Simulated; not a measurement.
**AlH5N2O: molecular dynamics**

The plan is to follow the molecule's vibrations and see whether its bonds hold. The start is relaxed first. Runs: 150 steps of 0.25 fs at constant energy, with velocities drawn for 1000 K; 150 steps of 1 fs under a Langevin thermostat at 1500 K.

All numbers below are computed with an electronic-structure code (RKS B3LYP/def2-SVP).

### 1 The system as given

Bond lengths: Al1–O2 1.780 Å, O2–H3 1.010 Å, Al1–N4 1.920 Å, N4–H5 1.060 Å, N4–H6 1.060 Å, Al1–N7 1.920 Å, N7–H8 1.060 Å, N7–H9 1.060 Å. Angles: Al1–O2–H3 109.5°, O2–Al1–N4 120.0°, O2–Al1–N7 120.0°, N4–Al1–N7 120.0°, Al1–N4–H5 120.0°, Al1–N4–H6 120.0°, H5–N4–H6 120.0°, Al1–N7–H8 120.0°, Al1–N7–H9 120.0°, H8–N7–H9 120.0°.

Structure file:

```xyz
9

Al    0.0000    0.0000    0.0000
O     0.0000    0.0000    1.7800
H    -0.9095   -0.2814    2.1171
N     1.6627    0.0000   -0.9600
H     2.1293   -0.9179   -1.2118
H     2.1141    0.9179   -1.2382
N    -1.6627    0.0000   -0.9600
H    -2.3316   -0.8164   -0.8614
H    -1.9118    0.8164   -1.5886
```

### 2 Preparing the start

input.yaml reads:

```yaml
crystal:
  periodic: [false, false, false]
  atoms:
    - { symbol: Al, position_ang: [0.0, 0.0, 0.0] }
    - { symbol: O, position_ang: [0.0, 0.0, 1.78] }
    - { symbol: H, position_ang: [-0.9095, -0.2814, 2.1171] }
    - { symbol: "N", position_ang: [1.6627, 0.0, -0.96] }
    - { symbol: H, position_ang: [2.1293, -0.9179, -1.2118] }
    - { symbol: H, position_ang: [2.1141, 0.9179, -1.2382] }
    - { symbol: "N", position_ang: [-1.6627, 0.0, -0.96] }
    - { symbol: H, position_ang: [-2.3316, -0.8164, -0.8614] }
    - { symbol: H, position_ang: [-1.9118, 0.8164, -1.5886] }
basis:
  gaussian: { orbitals: def2-SVP }
hamiltonian:
  xc: b3lyp
relax:
  f_tol: 0.02
  max_steps: 40
```

On the command line:

```
$ dft run input.yaml --threads 1 --pin off --max-ram 2048MiB --backend cpu --events-out ev --progress --plain --runs-dir out
```

What it wrote (excerpt; [...] marks lines left out):

```text
Warning: RAYON_NUM_THREADS=1 ignored (pool sized by the plan → 1); use --threads N
[...]
Functional definition: B3LYP
[...]
896 factors; integrals over basis functions are off by at most 4.6e-4 eV
[...]
mean field -11702.13952148 eV, -430.0456954192 hartree, gradient 8.6e-5 eV, S^2 0.000000; 0 other end points of the search recorded, 0 dependent functions left out
[...]
reference -11702.13978469 eV, -430.0457050920 hartree; 20, 20 occupied and 65, 65 virtual orbitals, 896 factors
relax step   1: F+E_penalty+E_count = -11702.13952148 eV  Δ(F+E_penalty+E_count) = +0.000e0 eV  max|allowed force component| = 1.984e0 eV/Å  Δτ_max = 0.0000 Å  (24 SCF iters, accepted)
[...]
relax step   5: F+E_penalty+E_count = -11703.25863561 eV  Δ(F+E_penalty+E_count) = -8.871e-2 eV  max|allowed force component| = 4.525e-1 eV/Å  Δτ_max = 0.1999 Å  (27 SCF iters, accepted)
[...]
relax step   9: F+E_penalty+E_count = -11703.44008226 eV  Δ(F+E_penalty+E_count) = -2.507e-2 eV  max|allowed force component| = 8.849e-2 eV/Å  Δτ_max = 0.2000 Å  (27 SCF iters, accepted)
[...]
relax step  13: F+E_penalty+E_count = -11703.44622120 eV  Δ(F+E_penalty+E_count) = -1.948e-4 eV  max|allowed force component| = 6.111e-2 eV/Å  Δτ_max = 0.0380 Å  (23 SCF iters, accepted)
[...]
relax step  15: F+E_penalty+E_count = -11703.44644440 eV  Δ(F+E_penalty+E_count) = -9.318e-5 eV  max|allowed force component| = 2.966e-2 eV/Å  Δτ_max = 0.0093 Å  (22 SCF iters, accepted)
[...]
relax step  16: F+E_penalty+E_count = -11703.44650766 eV  Δ(F+E_penalty+E_count) = -6.327e-5 eV  max|allowed force component| = 8.524e-3 eV/Å  Δτ_max = 0.0119 Å  (25 SCF iters, accepted)
896 factors; integrals over basis functions are off by at most 4.7e-4 eV
mean field -11703.44650766 eV, -430.0937262756 hartree, gradient 5.8e-5 eV, S^2 0.000000; 1 other end points of the search recorded, 0 dependent functions left out
[...]
reference -11703.44675642 eV, -430.0937354172 hartree; 20, 20 occupied and 65, 65 virtual orbitals, 896 factors
Total energy: -11703.44675642 eV, -430.0937354172 hartree
Atom 0 at    -0.046689    -0.030330    -0.066037 Å, force     0.003564     0.003153    -0.008524 eV/Å
Atom 1 at     0.001731    -0.024319     1.641929 Å, force    -0.005461    -0.002620     0.006860 eV/Å
Atom 2 at    -0.745897    -0.033389     2.242971 Å, force     0.003041     0.000520    -0.001132 eV/Å
Atom 3 at     1.514120     0.096817    -0.895229 Å, force     0.001953    -0.000020    -0.003830 eV/Å
Atom 4 at     1.669825     0.068579    -1.896859 Å, force    -0.001448     0.000870     0.003556 eV/Å
Atom 5 at     2.399296     0.196169    -0.409077 Å, force     0.000490    -0.000232     0.000366 eV/Å
Atom 6 at    -1.567716    -0.154269    -0.977756 Å, force     0.000897    -0.002054     0.002640 eV/Å
Atom 7 at    -2.490053    -0.277193    -0.573310 Å, force    -0.003543     0.002395    -0.000633 eV/Å
Atom 8 at    -1.644118    -0.123466    -1.989532 Å, force     0.000507    -0.002012     0.000696 eV/Å
Dipole moment:    -0.263844    -0.012114    -0.189723 e Å
```

Run time: 26 s. Hardware: 1 thread of Intel Xeon 6975P-C (Granite Rapids), shared host; peak memory 0.18 GiB.

The steps of the relaxation:

| step | energy from step 1 (eV) | largest force component (eV/Å) |
| --- | --- | --- |
| 1 | 0.0000 | 1.9840 |
| 2 | -0.6377 | 2.5425 |
| 3 | -0.9036 | 1.8323 |
| 4 | -1.0304 | 0.7811 |
| 5 | -1.1191 | 0.4525 |
| 6 | -1.1758 | 0.3780 |
| 7 | -1.2312 | 0.2613 |
| 8 | -1.2755 | 0.2473 |
| 9 | -1.3006 | 0.0885 |
| 10 | -1.3052 | 0.0401 |
| 11 | -1.3063 | 0.0171 |
| 12 | -1.3065 | 0.0670 |
| 13 | -1.3067 | 0.0611 |
| 14 | -1.3068 | 0.0381 |
| 15 | -1.3069 | 0.0297 |
| 16 | -1.3070 | 0.0085 |

Step 1 is the start.

After: Bond lengths: Al1–O2 1.709 Å, O2–H3 0.959 Å, Al1–N4 1.772 Å, N4–H5 1.014 Å, N4–H6 1.015 Å, Al1–N7 1.778 Å, N7–H8 1.015 Å, N7–H9 1.015 Å. Angles: Al1–O2–H3 127.2°, O2–Al1–N4 116.3°, O2–Al1–N7 122.5°, N4–Al1–N7 121.2°, Al1–N4–H5 126.5°, Al1–N4–H6 123.4°, H5–N4–H6 110.0°, Al1–N7–H8 125.6°, Al1–N7–H9 125.0°, H8–N7–H9 109.4°.

### 3 Run 1

150 steps of 0.25 fs at constant energy, with velocities drawn for 1000 K, from the relaxed start.

input.yaml reads:

```yaml
crystal:
  periodic: [false, false, false]
  atoms:
    - { symbol: Al, position_ang: [-0.046689, -0.03033, -0.066037] }
    - { symbol: O, position_ang: [0.001731, -0.024319, 1.641929] }
    - { symbol: H, position_ang: [-0.745897, -0.033389, 2.242971] }
    - { symbol: "N", position_ang: [1.51412, 0.096817, -0.895229] }
    - { symbol: H, position_ang: [1.669825, 0.068579, -1.896859] }
    - { symbol: H, position_ang: [2.399296, 0.196169, -0.409077] }
    - { symbol: "N", position_ang: [-1.567716, -0.154269, -0.977756] }
    - { symbol: H, position_ang: [-2.490053, -0.277193, -0.57331] }
    - { symbol: H, position_ang: [-1.644118, -0.123466, -1.989532] }
basis:
  gaussian: { orbitals: def2-SVP }
hamiltonian:
  xc: b3lyp
md:
  timestep: 0.25
  n_steps: 150
  ensemble: nve
  temperature: 1000.0
  initial_velocities: maxwell_boltzmann
  seed: 859416
```

On the command line:

```
$ dft run input.yaml --threads 1 --pin off --max-ram 2048MiB --backend cpu --events-out ev --progress --plain --runs-dir out
```

What it wrote (excerpt; [...] marks lines left out):

```text
Warning: RAYON_NUM_THREADS=1 ignored (pool sized by the plan → 1); use --threads N
[...]
[... 1 set-up line as earlier in the session ...]
[...]
893 factors; integrals over basis functions are off by at most 6.0e-4 eV
[...]
mean field -11703.44651542 eV, -430.0937265606 hartree, gradient 4.1e-5 eV, S^2 0.000000; 0 other end points of the search recorded, 0 dependent functions left out
[...]
reference -11703.44676096 eV, -430.0937355843 hartree; 20, 20 occupied and 65, 65 virtual orbitals, 893 factors
md step     0: t =     0.00 fs  T =  1000.0 K  F+E_penalty+E_count = -11703.44651542 eV  E_kin = 0.904820 eV  conserved = -11702.54169543 eV  (24 SCF iters)
[...]
md step    19: t =     4.75 fs  T =   760.1 K  F+E_penalty+E_count = -11703.22903432 eV  E_kin = 0.687797 eV  conserved = -11702.54123739 eV  (26 SCF iters)
[...]
md step    38: t =     9.50 fs  T =   781.6 K  F+E_penalty+E_count = -11703.24878710 eV  E_kin = 0.707222 eV  conserved = -11702.54156492 eV  (27 SCF iters)
[...]
md step    57: t =    14.25 fs  T =   486.2 K  F+E_penalty+E_count = -11702.98096479 eV  E_kin = 0.439905 eV  conserved = -11702.54106011 eV  (25 SCF iters)
[...]
md step    74: t =    18.50 fs  T =   554.2 K  F+E_penalty+E_count = -11703.04287577 eV  E_kin = 0.501462 eV  conserved = -11702.54141401 eV  (26 SCF iters)
md step    75: t =    18.75 fs  T =   559.2 K  F+E_penalty+E_count = -11703.04734704 eV  E_kin = 0.505939 eV  conserved = -11702.54140777 eV  (26 SCF iters)
```

### 4 The output, continued: dynamics from the start

Output, continued (excerpt; [...] marks lines left out):

```text
md step    76: t =    19.00 fs  T =   557.9 K  F+E_penalty+E_count = -11703.04613036 eV  E_kin = 0.504774 eV  conserved = -11702.54135644 eV  (26 SCF iters)
[...]
md step    94: t =    23.50 fs  T =   421.4 K  F+E_penalty+E_count = -11702.92243770 eV  E_kin = 0.381297 eV  conserved = -11702.54114048 eV  (26 SCF iters)
[...]
md step   112: t =    28.00 fs  T =   311.6 K  F+E_penalty+E_count = -11702.82329351 eV  E_kin = 0.281959 eV  conserved = -11702.54133436 eV  (27 SCF iters)
[...]
md step   130: t =    32.50 fs  T =   370.6 K  F+E_penalty+E_count = -11702.87668009 eV  E_kin = 0.335303 eV  conserved = -11702.54137672 eV  (26 SCF iters)
[...]
md step   148: t =    37.00 fs  T =   256.4 K  F+E_penalty+E_count = -11702.77344534 eV  E_kin = 0.232039 eV  conserved = -11702.54140662 eV  (27 SCF iters)
[...]
Total energy: -11702.77382409 eV, -430.0690056102 hartree
Atom 0 at    -0.003269    -0.167797    -0.142784 Å, force    -0.150755     1.015062     0.450988 eV/Å
Atom 1 at    -0.097050     0.104663     1.573811 Å, force     0.525405    -0.220027    -0.722997 eV/Å
Atom 2 at    -0.614159    -0.373246     2.214197 Å, force    -0.379063    -0.184469     0.254114 eV/Å
Atom 3 at     1.664238     0.156560    -0.853071 Å, force    -2.760454    -1.494541     0.643418 eV/Å
Atom 4 at     1.705028     1.080434    -1.223284 Å, force     0.999538     0.599451    -0.510308 eV/Å
Atom 5 at     2.470035    -0.409820    -0.648714 Å, force     0.565132     0.518081    -0.146697 eV/Å
Atom 6 at    -1.690811    -0.131539    -0.855025 Å, force     1.847780    -0.479434    -0.166646 eV/Å
Atom 7 at    -2.363642     0.400204    -0.324756 Å, force    -0.478103     0.005348    -0.036472 eV/Å
Atom 8 at    -1.978097    -0.380472    -1.799042 Å, force    -0.169481     0.240529     0.234601 eV/Å
Dipole moment:    -0.144273    -0.208366    -0.163124 e Å
```

Wall time 3.6 min (1 thread of Intel Xeon 6975P-C (Granite Rapids), shared host); peak memory 0.17 GiB.

### 5 The trajectory

The trajectory, every 6 steps (energies from step 0):

| time (fs) | T (K) | potential energy change (meV/atom) | total energy change (meV/atom) |
| --- | --- | --- | --- |
| 0.0 | 1000 | 0.0 | 0.00 |
| 1.5 | 861 | 14.1 | 0.11 |
| 3.0 | 818 | 18.3 | 0.07 |
| 4.5 | 787 | 21.5 | 0.04 |
| 6.0 | 621 | 38.2 | 0.11 |
| 7.5 | 650 | 35.3 | 0.10 |
| 9.0 | 786 | 21.6 | 0.02 |
| 10.5 | 685 | 31.7 | 0.08 |
| 12.0 | 598 | 40.5 | 0.09 |
| 13.5 | 568 | 43.5 | 0.04 |
| 15.0 | 401 | 60.3 | 0.11 |
| 16.5 | 382 | 62.2 | 0.11 |
| 18.0 | 526 | 47.7 | 0.04 |
| 19.5 | 541 | 46.2 | 0.06 |
| 21.0 | 515 | 48.9 | 0.09 |
| 22.5 | 528 | 47.5 | 0.03 |
| 24.0 | 350 | 65.5 | 0.09 |
| 25.5 | 216 | 79.0 | 0.11 |
| 27.0 | 270 | 73.4 | 0.07 |
| 28.5 | 306 | 69.8 | 0.05 |
| 30.0 | 283 | 72.2 | 0.11 |
| 31.5 | 389 | 61.5 | 0.03 |
| 33.0 | 323 | 68.1 | 0.06 |
| 34.5 | 174 | 83.2 | 0.11 |
| 36.0 | 199 | 80.7 | 0.08 |
| 37.5 | 257 | 74.8 | 0.03 |

time (fs), T (K) and a bar:
```
      0.0       1000 ##############################
      1.8        835 ########################
      3.2        826 ########################
      5.0        730 ####################
      6.5        600 ###############
      8.2        731 ####################
      9.8        766 #####################
     11.5        602 ###############
     13.0        597 ###############
     14.8        426 #########
     16.2        368 #######
     18.0        526 #############
     19.5        541 #############
     21.2        523 ############
     22.8        510 ############
     24.5        285 ####
     26.0        218 #
     27.8        307 #####
     29.2        280 ####
     31.0        356 ######
     32.5        371 #######
     34.2        190 
     35.8        183 
     37.5        257 ###
```

### 6 Snapshots as a file

Positions (Å) and forces (eV/Å):

```xyz
9
time_fs=4.8 T=760 dE=0.2175
Al   -0.030   -0.067   -0.076   -1.084    0.171   -0.162
O    -0.008    0.011    1.600   -0.440   -0.199    1.309
H    -0.749   -0.118    2.212    0.455    0.064   -0.348
N     1.489    0.111   -0.860    3.154    0.391   -2.066
H     1.779    0.347   -1.841   -1.100   -0.307    0.969
H     2.429    0.010   -0.446   -0.823   -0.042    0.432
N    -1.565   -0.151   -0.950   -1.071    0.018   -0.401
H    -2.501   -0.146   -0.535    0.412   -0.020    0.284
H    -1.760   -0.081   -1.948    0.496   -0.076   -0.016
9
time_fs=9.5 T=782 dE=0.1977
Al   -0.021   -0.102   -0.088   -1.173    0.380   -0.502
O    -0.019    0.044    1.572    0.554   -0.041    0.881
H    -0.717   -0.194    2.161   -0.597   -0.201    0.627
N     1.502    0.130   -0.846    1.219   -0.197   -0.323
H     1.716    0.561   -1.726    0.092    0.093   -0.486
H     2.353   -0.169   -0.386    0.180    0.102    0.007
N    -1.575   -0.148   -0.928   -0.506    0.022   -0.224
H    -2.456   -0.025   -0.439   -0.004   -0.020    0.165
H    -1.784   -0.054   -1.915    0.234   -0.139   -0.145
9
time_fs=14.0 T=516 dE=0.4381
Al   -0.021   -0.133   -0.103   -0.571    0.661   -0.566
O    -0.029    0.074    1.561   -0.772   -0.731    1.907
H    -0.718   -0.280    2.160    0.702    0.397   -0.503
N     1.534    0.146   -0.841   -0.260    0.099   -0.664
H     1.652    0.782   -1.652    0.737   -0.997    0.915
H     2.290   -0.318   -0.337    0.550    0.731   -0.815
N    -1.593   -0.145   -0.910   -0.086   -0.028    0.167
H    -2.397    0.089   -0.324   -0.024   -0.055   -0.537
H    -1.764   -0.054   -1.905   -0.276   -0.077    0.096
9
time_fs=18.8 T=559 dE=0.3992
Al   -0.026   -0.160   -0.122    0.288    1.046    0.197
O    -0.043    0.097    1.568    0.615   -0.117   -0.264
H    -0.663   -0.331    2.134   -0.730   -0.399    0.793
N     1.564    0.159   -0.838   -0.839   -0.999    0.462
H     1.738    0.877   -1.511    0.619    0.170   -0.456
H     2.344   -0.338   -0.424    0.469    0.487   -0.353
N    -1.612   -0.142   -0.890    0.327   -0.189   -0.187
H    -2.357    0.198   -0.296   -0.432    0.040   -0.267
H    -1.794   -0.070   -1.884   -0.319   -0.039    0.076
9
time_fs=23.5 T=421 dE=0.5241
Al   -0.028   -0.179   -0.140    0.718    1.364    1.016
O    -0.056    0.115    1.579   -0.642   -1.256    0.301
H    -0.654   -0.393    2.173    0.576    0.628   -0.586
N     1.583    0.161   -0.833    1.639    0.708   -1.101
H     1.936    0.974   -1.404   -1.237   -0.988    0.522
H     2.487   -0.268   -0.586   -0.780   -0.205    0.319
N    -1.629   -0.141   -0.871   -0.667    0.251   -0.242
H    -2.381    0.308   -0.334    0.309   -0.324   -0.133
H    -1.884   -0.097   -1.852    0.085   -0.180   -0.096
9
time_fs=28.0 T=312 dE=0.6232
Al   -0.025   -0.186   -0.149    0.853    1.552    1.263
O    -0.071    0.120    1.588    0.647   -0.230   -1.468
H    -0.608   -0.391    2.173   -0.668   -0.453    0.664
N     1.615    0.164   -0.837    0.198   -0.443   -0.189
H     1.947    0.995   -1.304   -0.831    0.612   -0.478
H     2.527   -0.255   -0.668   -0.356   -0.749    0.564
N    -1.651   -0.138   -0.859   -0.158    0.025   -0.769
H    -2.383    0.369   -0.373   -0.024   -0.064    0.445
H    -1.955   -0.158   -1.831    0.340   -0.250   -0.031
9
time_fs=32.8 T=349 dE=0.5895
Al   -0.016   -0.183   -0.150    0.437    1.367    0.959
O    -0.085    0.118    1.585   -0.264   -1.069   -0.206
H    -0.616   -0.406    2.218    0.339    0.510   -0.595
N     1.651    0.162   -0.845   -1.163    0.345   -0.320
H     1.796    1.111   -1.270    0.166   -1.439    0.439
H     2.504   -0.371   -0.654   -0.258    0.560   -0.130
N    -1.676   -0.135   -0.856    0.516    0.093    0.034
H    -2.378    0.411   -0.344    0.213   -0.359   -0.161
H    -1.970   -0.268   -1.817    0.013   -0.009   -0.020
9
time_fs=37.5 T=257 dE=0.6729
Al   -0.003   -0.168   -0.143   -0.151    1.015    0.451
O    -0.097    0.105    1.574    0.525   -0.220   -0.723
H    -0.614   -0.373    2.214   -0.379   -0.184    0.254
N     1.664    0.157   -0.853   -2.760   -1.494    0.643
H     1.705    1.080   -1.223    1.000    0.600   -0.510
H     2.470   -0.410   -0.649    0.565    0.518   -0.147
N    -1.691   -0.132   -0.855    1.848   -0.479   -0.167
H    -2.364    0.400   -0.325   -0.478    0.005   -0.036
H    -1.978   -0.381   -1.799   -0.170    0.240    0.235
```

On run 1: The temperature starts at 1000 K and averages 339 K in the second half, where it ranges from 160 to 559 K. The total energy strays from its start by at most 0.13 meV/atom, 0.3 % of the mean kinetic energy, so a step of 0.25 fs is short enough over this time. No bond forms or breaks.

### 7 Run 2

150 steps of 1 fs under a Langevin thermostat at 1500 K, starting from the last frame of an earlier run, with new velocities.

input.yaml reads:

```yaml
crystal:
  periodic: [false, false, false]
  atoms:
    - { symbol: Al, position_ang: [-0.003269, -0.167797, -0.142784] }
    - { symbol: O, position_ang: [-0.09705, 0.104663, 1.573811] }
    - { symbol: H, position_ang: [-0.614159, -0.373246, 2.214197] }
    - { symbol: "N", position_ang: [1.664238, 0.15656, -0.853071] }
    - { symbol: H, position_ang: [1.705028, 1.080434, -1.223284] }
    - { symbol: H, position_ang: [2.470035, -0.40982, -0.648714] }
    - { symbol: "N", position_ang: [-1.690811, -0.131539, -0.855025] }
    - { symbol: H, position_ang: [-2.363642, 0.400204, -0.324756] }
    - { symbol: H, position_ang: [-1.978097, -0.380472, -1.799042] }
basis:
  gaussian: { orbitals: def2-SVP }
hamiltonian:
  xc: b3lyp
md:
  timestep: 1.0
  n_steps: 150
  ensemble: nvt_langevin
  temperature: 1500.0
  initial_velocities: maxwell_boltzmann
  seed: 640300
  friction: 0.02
```

On the command line:

```
$ dft run input.yaml --threads 1 --pin off --max-ram 2048MiB --backend cpu --events-out ev --progress --plain --runs-dir out
```

What it wrote (excerpt; [...] marks lines left out):

```text
Warning: RAYON_NUM_THREADS=1 ignored (pool sized by the plan → 1); use --threads N
[...]
[... 1 set-up line as earlier in the session ...]
[...]
891 factors; integrals over basis functions are off by at most 3.7e-4 eV
[...]
mean field -11702.77356496 eV, -430.0689960873 hartree, gradient 5.9e-5 eV, S^2 0.000000; 0 other end points of the search recorded, 0 dependent functions left out
[...]
reference -11702.77381465 eV, -430.0690052635 hartree; 20, 20 occupied and 65, 65 virtual orbitals, 891 factors
md step     0: t =     0.00 fs  T =  1333.3 K  F+E_penalty+E_count = -11702.77356496 eV  E_kin = 1.551120 eV  (25 SCF iters)
[...]
md step    18: t =    18.00 fs  T =  1200.0 K  F+E_penalty+E_count = -11702.70927772 eV  E_kin = 1.395965 eV  (26 SCF iters)
[...]
md step    36: t =    36.00 fs  T =   749.0 K  F+E_penalty+E_count = -11701.92247576 eV  E_kin = 0.871399 eV  (26 SCF iters)
[...]
md step    54: t =    54.00 fs  T =  1124.6 K  F+E_penalty+E_count = -11702.39491500 eV  E_kin = 1.308250 eV  (26 SCF iters)
[...]
md step    72: t =    72.00 fs  T =  1154.3 K  F+E_penalty+E_count = -11702.17075628 eV  E_kin = 1.342813 eV  (25 SCF iters)
md step    73: t =    73.00 fs  T =  1105.2 K  F+E_penalty+E_count = -11701.97977071 eV  E_kin = 1.285773 eV  (26 SCF iters)
md step    74: t =    74.00 fs  T =  1132.9 K  F+E_penalty+E_count = -11701.92036276 eV  E_kin = 1.317930 eV  (29 SCF iters)
```

### 8 More of the same log: dynamics from the last frame of an earlier run

Output, continued (excerpt; [...] marks lines left out):

```text
md step    75: t =    75.00 fs  T =  1099.5 K  F+E_penalty+E_count = -11701.90087291 eV  E_kin = 1.279130 eV  (29 SCF iters)
[...]
md step    94: t =    94.00 fs  T =   790.2 K  F+E_penalty+E_count = -11702.03598162 eV  E_kin = 0.919282 eV  (25 SCF iters)
[...]
md step   113: t =   113.00 fs  T =  1324.9 K  F+E_penalty+E_count = -11701.48922653 eV  E_kin = 1.541355 eV  (27 SCF iters)
[...]
md step   132: t =   132.00 fs  T =  1556.5 K  F+E_penalty+E_count = -11701.56770004 eV  E_kin = 1.810791 eV  (28 SCF iters)
[...]
md step   149: t =   149.00 fs  T =  2184.9 K  F+E_penalty+E_count = -11702.30480286 eV  E_kin = 2.541774 eV  (28 SCF iters)
[...]
md step   150: t =   150.00 fs  T =  2031.8 K  F+E_penalty+E_count = -11702.29307932 eV  E_kin = 2.363654 eV  (26 SCF iters)
Total energy: -11702.29332428 eV, -430.0513475681 hartree
Atom 0 at     0.182716    -0.150645     0.431940 Å, force    -0.701518    -1.004497    -0.875376 eV/Å
Atom 1 at     0.915099    -0.178153     1.942937 Å, force     0.253788     0.280492     0.716245 eV/Å
Atom 2 at     0.536428    -0.844403     2.501901 Å, force    -0.220213    -0.435161     0.977555 eV/Å
Atom 3 at     1.495350     0.106083    -0.774931 Å, force    -0.224228     0.929608    -2.063343 eV/Å
Atom 4 at     1.094833     0.405880    -1.709251 Å, force     0.960121    -0.487787     1.011679 eV/Å
Atom 5 at     2.547421     0.283851    -0.804457 Å, force    -2.129828    -0.278287     0.495447 eV/Å
Atom 6 at    -1.661841    -0.821632     0.239803 Å, force     2.360637     0.362591     1.382106 eV/Å
Atom 7 at    -1.706725    -1.787615     0.609998 Å, force     0.159690     0.477926     0.916009 eV/Å
Atom 8 at    -1.726951    -1.129835    -0.691177 Å, force    -0.458450     0.155116    -2.560321 eV/Å
Dipole moment:    -0.014128    -0.208210    -0.343285 e Å
```

It took 3.7 min on 1 thread of Intel Xeon 6975P-C (Granite Rapids), shared host; peak memory 0.17 GiB.

[end of part 1 of 2]
